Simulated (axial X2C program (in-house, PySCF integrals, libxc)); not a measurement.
# Linear BrPBr⁺ at several levels

One table from this session's results is given with a row withheld; the runs are named, their logs left out.

The runs use an in-house X2C program for linear molecules on PySCF integrals; all-electron X2C, two-component (2c) or spin-free, Br dyall-av3z, P dyall-v3z.

All values are calculated.

2 further runs of the same task are left out: 2 set aside as unsound or not needed.

The first run:

The input, task.json:

```json
{"zs": [35, 15, 35], "q": 1, "bas": ["dyall-av3z", "dyall-v3z", "dyall-av3z"], "r0": [2.25, 2.25], "symm": 1, "scan": ["PBE0", "HF", "PBE"], "levels": ["PBE0", "HF", "B3LYP"], "nst": 2}
```

Keys: zs atomic numbers; q charge; bas basis sets; r0 starting distance in Å; symm equal bonds; scan levels of the two-bond scan; levels methods; nst determinants followed.

On the command line:

```bash
$ python solin.py task.json out
```

Masses Br 78.918, P 30.974, Br 78.918 u.

Among the steps run: Scan at PBE0, 2c; Scan at HF, 2c; Scan at PBE, 2c.

One table of the session follows, with a row left open; its other results are not shown here.

```
          level  r(Br–P) (Å)  r(P–Br) (Å)  lower stretch (cm⁻¹)  upper stretch (cm⁻¹)
       PBE0, 2c        2.213        2.213                 239.7                 438.0
         HF, 2c        2.196        2.196                 253.8                 414.5
        PBE, 2c        2.249        2.249                 225.1                 408.4
        MP2, 2c        2.223        2.223                 231.7                 442.5
PBE0, spin-free        2.212        2.212                 240.3                 440.8
  HF, spin-free        2.195        2.195                 254.6                 419.0
 PBE, spin-free        2.248        2.248                 225.6                 410.9
 MP2, spin-free            ?            ?                     ?                     ?
```

Estimate the missing values for MP2, spin-free.

As computed: r(Br–P) (Å): 2.223; r(P–Br) (Å): 2.223; lower stretch (cm⁻¹): 231.7; upper stretch (cm⁻¹): 443.0.

Scans not shown above were run alike.

MP2 freezes inner shells (threshold -2 hartree). The molecule was held linear; bending was not examined, so a bent shape may lie lower.

Run times: 10 timed runs behind this (inputs of 3 atoms) needed 2 to 3.4 s of wall time each (median 3.4 s), on one thread of AMD EPYC 9R45 (Zen 5). The hosts were shared, so the times are rough.
